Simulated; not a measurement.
# BCl2HSe: rigid scan of one bond length in Python

Wanted for BCl2HSe: a rigid scan of one bond length. SMILES: ClB(Cl)[SeH].

All numbers are computed with the Python package of the program. Level of theory: r2SCAN/def2-SVP.

**1. Starting point**

Bond lengths: Cl1–B2 1.851 Å, B2–Cl3 1.825 Å, B2–Se4 1.964 Å, Se4–H5 1.484 Å. Angles: Cl1–B2–Cl3 118.7°, Cl1–B2–Se4 122.9°, Cl3–B2–Se4 118.3°, B2–Se4–H5 94.1°.

Input file bcl2hse.xyz:

```xyz
5

Cl    0.17260   -0.24300    2.11330
B     0.12840   -0.44830    0.27460
Cl    1.44120   -1.42850   -0.52950
Se   -1.23300    0.39590   -0.86150
H    -0.45940    1.65030   -1.03830
```

**2. The script**

Contents of bcl2hse_scan.py:

```python
# -*- coding: utf-8 -*-
"""Potential curve of BCl2HSe along one bond."""

import warnings

import dft as az
import matplotlib.pyplot as plt
import numpy as np

BASIS_SET = "def2-SVP"
XC = "r2SCAN"


def main():
    warnings.simplefilter("ignore", az.DeckWarning)

    bcl2hse = az.Crystal.molecule_from_extxyz("bcl2hse.xyz")

    symbols = [site.symbol for site in bcl2hse.cartesian_sites]
    start = np.array([site.position_ang for site in bcl2hse.cartesian_sites])
    axis = (start[4] - start[3]) / np.linalg.norm(start[4] - start[3])
    moving = [4]
    lengths, energies = [1.306, 1.366, 1.425, 1.484, 1.544, 1.603, 1.662, 1.752], []
    for length in lengths:
        xyz = start.copy()
        xyz[moving] += (length - np.linalg.norm(start[4] - start[3])) * axis
        point = az.Crystal.molecule()
        for symbol, place in zip(symbols, xyz):
            point = point.atom(symbol, place.tolist())
        model = (
            point.calculation()
            .basis(gaussian=BASIS_SET)
            .functional(XC)
        )
        r = model.run().report
        energies.append(r["free_energy_ev"])
        print(f"r = {length:6.3f} A  E = {energies[-1]:.5f} eV  <S^2> = {abs(r['mean_field']['state']['spin_squared']):.3f}")

    # quartic fit about the minimum
    fit = np.polynomial.Polynomial.fit(lengths, np.array(energies) - min(energies), 4).convert()
    roots = [r.real for r in fit.deriv().roots() if abs(r.imag) < 1e-9 and fit.deriv(2)(r.real) > 0]
    r_e = min(roots, key=lambda r: abs(r - lengths[int(np.argmin(energies))]))
    print(f"minimum of the fit at {r_e:.4f} A, force constant {fit.deriv(2)(r_e):.2f} eV/A^2")
    plt.figure(figsize=(4.5, 3))
    plt.plot(lengths, np.array(energies) - min(energies), "o-")
    plt.xlabel("bond length (A)")
    plt.ylabel("E - E(min) (eV)")
    plt.tight_layout()
    plt.savefig("scan.png", dpi=100)


if __name__ == "__main__":
    main()
```

**3. The calls as engine input**

The engine receives this input (first run):

```yaml
crystal:
  periodic: [false, false, false]
  atoms:
    - { symbol: Cl, position_ang: [0.1726, -0.243, 2.1133] }
    - { symbol: B, position_ang: [0.1284, -0.4483, 0.2746] }
    - { symbol: Cl, position_ang: [1.4412, -1.4285, -0.5295] }
    - { symbol: Se, position_ang: [-1.233, 0.3959, -0.8615] }
    - { symbol: H, position_ang: [-0.5523415030778911, 1.4995944396834195, -1.017058973960482] }
basis:
  gaussian:
    orbitals: def2-SVP
hamiltonian:
  xc: r2scan
```

**4. The run**

Launch:

```bash
python bcl2hse_scan.py
```

Log:

```text
r =  1.306 A  E = -91070.98450 eV  <S^2> = 0.000
r =  1.366 A  E = -91071.23256 eV  <S^2> = 0.000
r =  1.425 A  E = -91071.35001 eV  <S^2> = 0.000
r =  1.484 A  E = -91071.37262 eV  <S^2> = 0.000
r =  1.544 A  E = -91071.32265 eV  <S^2> = 0.000
r =  1.603 A  E = -91071.22038 eV  <S^2> = 0.000
r =  1.662 A  E = -91071.07976 eV  <S^2> = 0.000
r =  1.752 A  E = -91070.81578 eV  <S^2> = 0.000
minimum of the fit at 1.4705 A, force constant 21.95 eV/A^2
```

Wall time 21 s (1 thread of INTEL XEON PLATINUM 8581C at 2.10GHz (Emerald Rapids), shared host); peak memory 0.25 GiB.

**5. Inputs of later runs**

The engine's inputs for some of the other runs:

Run 2, against run 1:

```diff
@@ -8 +8 @@
-    - { symbol: H, position_ang: [-0.5523415030778911, 1.4995944396834195, -1.017058973960482] }
+    - { symbol: H, position_ang: [-0.5210708217491572, 1.550300156667344, -1.024205634326201] }
```

Run 4, against run 1:

```diff
@@ -8 +8 @@
-    - { symbol: H, position_ang: [-0.5523415030778911, 1.4995944396834195, -1.017058973960482] }
+    - { symbol: H, position_ang: [-0.45957181513598044, 1.6500214000690616, -1.038260733045448] }
```

Run 7, against run 1:

```diff
@@ -8 +8 @@
-    - { symbol: H, position_ang: [-0.5523415030778911, 1.4995944396834195, -1.017058973960482] }
+    - { symbol: H, position_ang: [-0.3668021271940698, 1.800448360454704, -1.0594624921304143] }
```

**6. Run by run**

One row for each of the 8 runs:

```tsv
run	distance (Å)	energy from run 4 (eV)	SCF cycles	CPU time (s)
1	1.31	0.3881	16	2.2
2	1.37	0.1401	16	2.3
3	1.43	0.0226	16	2.8
4	1.48	0.0000	16	2.8
5	1.54	0.0500	16	2.7
6	1.60	0.1522	16	2.6
7	1.66	0.2929	15	2.4
8	1.75	0.5568	15	2
```

**7. What came out**

| quantity | value |
| --- | --- |
| bond length at the fit's minimum | 1.4705 Å |
| runs compared | 8 |
| range of energy | 0.557 eV |
| lowest point, distance (Å) | 1.48 |

In words: The curve has its lowest point inside the range, at 1.48. The ends stand 0.388 and 0.557 eV above it. The distance scanned is the script's pair 3, 4. Reading the output:
- The rest of the molecule is held rigid at a force-field or estimated start geometry, and the basis set is modest; single-reference methods fail as a bond breaks.
- The orbitals are restricted, so S² is zero by construction.
